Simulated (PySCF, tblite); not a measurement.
# C₆H₆BO₂Se−: geometry, infrared bands and NMR shifts

Wanted: the infrared bands and NMR shifts of C₆H₆BO₂Se− (`OB(O)c1cccc([Se-])c1`), by calculation.

Computed with tblite 0.8.0 and PySCF 2.14.0, with density-fitted response routines of our own, on a single molecule in the gas phase. Atoms count from 0, in the outputs and in this text.

**1. Starting geometry**

16 atoms, charge -1, multiplicity 1; geometry from: force field or distance geometry start.

Bonds of the start (Å): O0–B1 1.48, B1–O2 1.43, B1–C3 1.56, C3–C4 1.37, C4–C5 1.40, C5–C6 1.38, C6–C7 1.39, C7–Se8 2.00, C7–C9 1.41, C9–C3 1.38, O0–H10 0.99, O2–H11 0.99, C4–H12 1.09, C5–H13 1.10, C6–H14 1.09, C9–H15 1.08.

**2. Geometry optimisation with GFN2-xTB**

Job settings and geometry (Å):

```
{"job": {"kind": "relax", "xc": "GFN2-xTB", "basis": "xTB"}, "charge": -1, "multiplicity": 1}
O     -2.694700    -0.586600     1.194300
B     -1.903800    -0.748200    -0.044400
O     -2.603500    -1.074500    -1.253900
C     -0.415800    -0.265000    -0.027900
C     -0.190200     1.078100    -0.166000
C      1.126900     1.543800    -0.167000
C      2.197300     0.682500    -0.009300
C      1.948300    -0.673100     0.151900
Se     3.429800    -1.994300     0.383200
C      0.625000    -1.161900     0.145600
H     -2.368200     0.250100     1.607000
H     -3.133200    -0.278200    -1.522600
H     -0.999600     1.796800    -0.291000
H      1.340100     2.616400    -0.288000
H      3.223700     1.040700     0.004700
H      0.410100    -2.217500     0.272000
```

Launch:

```bash
OMP_NUM_THREADS=1 python probes_run.py task.json out
```

This one command runs all jobs of the session in turn.

Output:

```text
step      E/eV     max force
  0    -781.53226    2.472
  1    -781.82548    1.579
  2    -781.95351    1.002
  3    -782.00764    1.002
  4    -782.10760    0.866
  5    -782.15599    0.771
  6    -782.26483    1.409
  7    -782.33927    0.798
  8    -782.40606    1.178
  9    -782.46046    0.798
 10    -782.48569    0.584
 11    -782.51570    0.552
 12    -782.55414    0.585
 13    -782.58079    0.535
 14    -782.60709    0.601
 15    -782.61653    0.905
 16    -782.63136    0.320
 17    -782.64242    0.279
 18    -782.65616    0.249
 19    -782.65977    0.252
 20    -782.66499    0.164
 21    -782.66942    0.133
 22    -782.67426    0.227
 23    -782.67863    0.278
 24    -782.68406    0.282
 25    -782.68968    0.216
 26    -782.69562    0.290
 27    -782.70282    0.299
 28    -782.71001    0.189
 29    -782.71448    0.166
 30    -782.71903    0.160
 31    -782.72303    0.245
 32    -782.72712    0.236
 33    -782.73060    0.140
 34    -782.73290    0.136
 35    -782.73505    0.135
 36    -782.73803    0.142
 37    -782.74106    0.146
 38    -782.74404    0.117
 39    -782.74616    0.109
 40    -782.74689    0.190
 41    -782.74787    0.063
 42    -782.74835    0.069
 43    -782.74879    0.060
 44    -782.74900    0.037
 45    -782.74924    0.031
 46    -782.74942    0.029
 47    -782.74957    0.028
 48    -782.74966    0.024
 49    -782.74974    0.023
 50    -782.74981    0.021
 51    -782.74988    0.018
 52    -782.74994    0.016
 53    -782.74998    0.013
 54    -782.75001    0.014
 55    -782.75005    0.015
 56    -782.75009    0.015
 57    -782.75014    0.015
 58    -782.75017    0.016
 59    -782.75021    0.019
 60    -782.75026    0.021
 61    -782.75034    0.026
 62    -782.75044    0.030
 63    -782.75056    0.027
 64    -782.75069    0.024
 65    -782.75079    0.019
 66    -782.75086    0.017
 67    -782.75090    0.018
 68    -782.75095    0.018
 69    -782.75100    0.017
 70    -782.75107    0.017
 71    -782.75113    0.019
 72    -782.75118    0.023
 73    -782.75125    0.027
 74    -782.75134    0.026
 75    -782.75144    0.026
 76    -782.75154    0.030
 77    -782.75165    0.028
 78    -782.75181    0.032
 79    -782.75201    0.035
 80    -782.75223    0.040
 81    -782.75244    0.038
 82    -782.75268    0.036
 83    -782.75300    0.040
 84    -782.75338    0.047
 85    -782.75377    0.051
 86    -782.75419    0.055
 87    -782.75470    0.091
 88    -782.75481    0.126
 89    -782.75598    0.129
 90    -782.75685    0.094
 91    -782.75878    0.156
 92    -782.76046    0.139
 93    -782.76109    0.358
 94    -782.76618    0.252
 95    -782.77313    0.264
 96    -782.78160    0.544
 97    -782.79393    0.452
 98    -782.81610    0.360
 99    -782.82274    0.638
100    -782.75414    2.714
101    -782.84426    0.326
102    -782.85755    0.356
103    -782.86707    0.310
104    -782.88121    0.230
105    -782.88500    0.312
106    -782.88663    0.226
107    -782.88824    0.159
108    -782.89011    0.142
109    -782.89037    0.243
110    -782.89261    0.108
111    -782.89451    0.106
112    -782.89816    0.213
113    -782.90195    0.215
114    -782.90547    0.174
115    -782.90806    0.188
116    -782.90931    0.202
117    -782.91136    0.136
118    -782.91296    0.100
119    -782.91532    0.093
120    -782.91668    0.136
121    -782.91818    0.161
122    -782.91939    0.159
123    -782.92063    0.113
124    -782.92173    0.080
125    -782.92262    0.062
126    -782.92315    0.062
127    -782.92353    0.049
128    -782.92385    0.043
129    -782.92417    0.044
130    -782.92448    0.046
131    -782.92477    0.046
132    -782.92509    0.047
133    -782.92555    0.050
134    -782.92604    0.051
135    -782.92652    0.059
136    -782.92701    0.054
137    -782.92751    0.047
138    -782.92792    0.057
139    -782.92819    0.038
140    -782.92842    0.035
141    -782.92862    0.034
142    -782.92876    0.025
143    -782.92886    0.020
144    -782.92894    0.020
145    -782.92901    0.019
146    -782.92907    0.017
147    -782.92911    0.020
148    -782.92914    0.011
149    -782.92915    0.009
```

Relaxation path: (not every step is listed)

```
step  energy from step 0 (eV)  largest force (eV/Å)
   0                   0.0000                2.4718
   1                  -0.2932                1.5785
   2                  -0.4213                1.0017
   3                  -0.4754                1.0022
   4                  -0.5753                0.8660
   5                  -0.6237                0.7709
   6                  -0.7326                1.4094
   7                  -0.8070                0.7982
   8                  -0.8738                1.1781
  21                  -1.1372                0.1331
  34                  -1.2006                0.1355
  47                  -1.2173                0.0285
  60                  -1.2180                0.0214
  73                  -1.2190                0.0268
  86                  -1.2219                0.0554
  99                  -1.2905                0.6382
 112                  -1.3659                0.2128
 125                  -1.3904                0.0620
 138                  -1.3957                0.0575
 144                  -1.3967                0.0205
 145                  -1.3967                0.0194
 146                  -1.3968                0.0166
 147                  -1.3969                0.0201
 148                  -1.3969                0.0108
 149                  -1.3969                0.0091
```

Distances of close pairs at the start and the end, largest changes first:

```
  bond  before (Å)  after (Å)  change (Å)
C7–Se8       1.998      1.882      -0.117
 O0–B1       1.479      1.372      -0.107
 B1–O2       1.435      1.364      -0.071
O2–H11       0.993      0.958      -0.035
O0–H10       0.988      0.958      -0.031
 C3–C4       1.369      1.399      +0.030
 C7–C9       1.411      1.389      -0.022
C5–H13       1.100      1.085      -0.016
```

The next job starts from the end point, and lists it.

**3. Infrared spectrum with GFN2-xTB**

Job settings and geometry (Å):

```
{"job": {"kind": "ir", "xc": "GFN2-xTB", "basis": "xTB"}, "charge": -1, "multiplicity": 1}
O     -2.442089    -1.633221     0.388357
B     -1.972164    -0.442687    -0.104719
O     -2.905997     0.389707    -0.648715
C     -0.461331    -0.025400    -0.063671
C     -0.030744     1.200853    -0.580150
C      1.305853     1.554986    -0.534685
C      2.240652     0.704092     0.021994
C      1.842785    -0.522567     0.543417
Se     3.095936    -1.700107     1.307482
C      0.498492    -0.868274     0.492217
H     -1.754557    -2.187457     0.758852
H     -3.785477     0.012028    -0.607043
H     -0.762455     1.867726    -1.015159
H      1.624815     2.510281    -0.937072
H      3.285738     0.977180     0.060967
H      0.212943    -1.828196     0.906518
```

Output:

```text
mode    cm-1     km/mol
  1      28.0      3.61
  2     107.0      0.11
  3     107.3      5.55
  4     160.8      2.47
  5     228.0      1.58
  6     290.9      0.02
  7     324.4      5.48
  8     367.1      0.01
  9     415.5      2.86
 10     421.9      0.16
 11     501.0     30.50
 12     563.5     30.79
 13     573.4      5.01
 14     626.6    289.32
 15     631.6     16.60
 16     662.1     63.89
 17     747.3     23.20
 18     769.1      7.78
 19     860.6      0.82
 20     883.3      0.21
 21     919.0      0.16
 22     949.5     57.37
 23     972.8     88.98
 24     982.4    156.14
 25    1097.8    145.62
 26    1118.0     47.98
 27    1128.5     44.64
 28    1189.7      1.13
 29    1221.0    287.55
 30    1268.8    237.93
 31    1287.4    418.75
 32    1328.6      0.31
 33    1393.2     47.98
 34    1455.1     47.02
 35    1552.5    109.89
 36    1571.3     51.44
 37    3016.6    106.42
 38    3028.8     48.25
 39    3061.7     92.36
 40    3075.1     36.88
 41    3608.3     12.53
 42    3613.1     10.52
```

Which atoms move in the most intense modes:

```
cm⁻¹  km/mol                                 atoms
 627   289.3           H11 29 %, B1 23 %, H10 12 %
 982   156.1                    H10 60 %, H11 11 %
1098   145.6             C7 35 %, C6 14 %, C5 11 %
1221   287.6                      B1 65 %, O2 11 %
1269   237.9                     H15 38 %, B1 22 %
1287   418.8  B1 33 %, H13 13 %, H12 12 %, C3 11 %
1552   109.9    C6 33 %, C3 18 %, C4 17 %, C5 11 %
3017   106.4                              H13 89 %
```

**4. Shielding tensors: PBE0/pcSseg-1**

Settings changed since step 3:

```diff
@@ -1,2 +1,2 @@
-{"job": {"kind": "ir", "xc": "GFN2-xTB", "basis": "xTB"}, "charge": -1, "multiplicity": 1}
+{"job": {"kind": "nmr", "xc": "PBE0", "basis": "pcSseg-1"}, "charge": -1, "multiplicity": 1}
 O     -2.442089    -1.633221     0.388357
```

Level: GIAO PBE0/pcSseg-1 NMR shielding, non-relativistic, gas phase.

Output:

```text
coarse grid: 68784 points
cycle   1  E = -2808.0460567646  dE =  7.133e-01  |g| = 1.076e+00  |ddm| = 4.231e+00
cycle   2  E = -2807.9817296772  dE =  6.433e-02  |g| = 1.172e+00  |ddm| = 2.331e+00
cycle   3  E = -2808.2192354585  dE = -2.375e-01  |g| = 2.186e-01  |ddm| = 1.166e+00
cycle   4  E = -2808.2265223457  dE = -7.287e-03  |g| = 5.243e-02  |ddm| = 2.030e-01
cycle   5  E = -2808.2270176156  dE = -4.953e-04  |g| = 2.833e-02  |ddm| = 8.138e-02
cycle   6  E = -2808.2272322868  dE = -2.147e-04  |g| = 7.044e-03  |ddm| = 4.241e-02
cycle   7  E = -2808.2272443951  dE = -1.211e-05  |g| = 1.538e-03  |ddm| = 1.006e-02
cycle   8  E = -2808.2272448906  dE = -4.954e-07  |g| = 9.046e-04  |ddm| = 3.431e-03
final grid: 146184 points
cycle   9  E = -2808.2272998537  dE =  3.419e-07  |g| = 1.529e-03  |ddm| = 3.614e-03
cycle  10  E = -2808.2272984847  dE =  1.369e-06  |g| = 2.739e-03  |ddm| = 5.163e-03
cycle  11  E = -2808.2273004246  dE = -1.940e-06  |g| = 2.215e-04  |ddm| = 3.297e-03
cycle  12  E = -2808.2273004358  dE = -1.120e-08  |g| = 3.001e-05  |ddm| = 3.187e-04
cycle  13  E = -2808.2273004360  dE = -2.310e-10  |g| = 6.440e-06  |ddm| = 3.659e-05
converged SCF energy = -2808.2273004360

GIAO shielding tensors (ppm)
atom      isotropic    diamagn.    paramagn.     s11        s22        s33       span
  0 O      234.823     388.421    -153.599    126.440    273.502    304.526    178.086
  1 B       72.884     197.106    -124.222     59.475     68.155     91.020     31.545
  2 O      234.503     384.981    -150.479    147.303    274.820    281.385    134.081
  3 C       59.652     258.650    -198.998    -35.493     30.955    183.495    218.988
  4 C       64.981     251.282    -186.301    -39.030     59.063    174.911    213.941
  5 C       59.501     255.395    -195.894    -50.330     61.500    167.333    217.663
  6 C       43.454     249.072    -205.618    -62.732     53.962    139.130    201.862
  7 C        5.970     252.309    -246.339    -89.319    -57.439    164.669    253.988
  8 Se    1465.198    3001.685   -1536.488   1116.033   1130.896   2148.665   1032.632
  9 C       42.791     253.291    -210.501    -65.595     62.609    131.359    196.954
 10 H       26.732      33.410      -6.678     17.912     25.725     36.558     18.646
 11 H       28.496      29.788      -1.292     22.244     24.964     38.279     16.035
 12 H       25.042      33.183      -8.141     21.374     24.586     29.166      7.792
 13 H       25.348      31.437      -6.089     22.322     25.776     27.946      5.624
 14 H       23.658      31.550      -7.892     19.585     21.940     29.448      9.863
 15 H       23.793      33.835     -10.042     18.595     20.500     32.284     13.690
```

Wall time 1.7 min (1 thread of Arm Neoverse N1, shared host); peak memory 1 GiB.

The references, computed at this level on geometries of the same kind, shield at (ppm): ¹H TMS 31.72, ¹³C TMS 186.9, ¹⁷O H2O 336.1, ¹¹B BF3·OEt2 100.1, ⁷⁷Se Me2Se 1758. Their shielding less the atom's gives the shift. The references are single molecules in the gas phase, so shifts against H2O, NH3, PH3, H3PO4 or CFCl3 are not on the usual liquid scales and can be off by tens of ppm. Atoms listed in one row are averaged.

```
   atoms                        environment  σ (ppm)  δ (ppm)
      C7        substituted aromatic carbon      6.0    181.0
      C9                        aromatic CH     42.8    144.1
      C6                        aromatic CH     43.5    143.5
      C5                        aromatic CH     59.5    127.4
      C3        substituted aromatic carbon     59.7    127.3
      C4                        aromatic CH     65.0    121.9
     H14         hydrogen on an aromatic CH    23.66     8.06
     H15         hydrogen on an aromatic CH    23.79     7.92
     H12         hydrogen on an aromatic CH    25.04     6.67
     H13         hydrogen on an aromatic CH    25.35     6.37
H10, H11  hydrogen on an oxygen bonded to B    27.61     4.10
  O0, O2              oxygen bonded to B, H    234.7    101.4
      B1             boron bonded to C, 2 O     72.9     27.2
     Se8               selenium bonded to C     1465      293
```

The run also stored atomic charges by several schemes (e):

```
 atoms  Mulliken    IAO  Hirshfeld  ESP fit
O0, O2     -0.43  -0.57      -0.28    -0.77
    B1      0.59   0.48       0.22     0.76
    C3     -0.27  -0.18      -0.11    -0.49
    C4     -0.13  -0.19      -0.10     0.00
    C5     -0.07  -0.17      -0.08    -0.43
    C6      0.00  -0.16      -0.08     0.29
    C7     -0.26  -0.10      -0.05    -0.38
   Se8     -0.57  -0.61      -0.57    -0.66
    C9     -0.01  -0.15      -0.08     0.32
```

Mayer bond orders: O0–B1 1.19, B1–O2 1.22, B1–C3 0.92, C3–C4 1.40, C4–C5 1.41, C5–C6 1.42, C6–C7 1.33, C7–Se8 1.12, C7–C9 1.36, C9–C3 1.39.

Ring of atoms C3, C4, C5, C6, C7, C9: NICS(0) -4.2, NICS(1) -8.1, NICS(1)zz -18.4 ppm (means of both faces).

**5. Summary of results**

| quantity | value |
| --- | --- |
| strongest single infrared mode (GFN2-xTB) | 1287 cm⁻¹, 419 km/mol |
| zero-point energy (GFN2-xTB) | 68.8 kcal/mol |
| ¹³C shifts against TMS (PBE0/pcSseg-1) | 181.0, 144.1, 143.5, 127.4, 127.3, 121.9 ppm |
| ¹H shifts against TMS (PBE0/pcSseg-1, means over atoms taken as alike) | 8.06, 7.92, 6.67, 6.37, 4.10 ppm |
| ¹⁷O shifts against H2O (PBE0/pcSseg-1, means over atoms taken as alike) | 101.4 ppm |
| ¹¹B shifts against BF3·OEt2 (PBE0/pcSseg-1) | 27.2 ppm |
| ⁷⁷Se shifts against Me2Se (PBE0/pcSseg-1) | 293 ppm |

In words: Relaxing lowered the energy by 1.397 eV in 149 steps; the close pair that moved most is C7–Se8, from 1.998 to 1.882 Å. All 42 modes are real, so the xTB geometry is a minimum. The strongest single mode, at 1287 cm⁻¹, has its largest shares on B1, H13, H12 and C3 (the list is cut at 4 atoms). GFN2-xTB is a fitted tight-binding method: band positions and strengths are rough. Its intensities can rank the bands wrongly. At PBE0/pcSseg-1: Shielding is most anisotropic at Se8 (span 1033 ppm, paramagnetic term -1536 ppm). NICS(1)zz of -18 ppm above the planar ring from C3 marks a diatropic (aromatic) ring current. Spin-orbit coupling is left out, which matters for shieldings and couplings at and beside the heavy atoms.
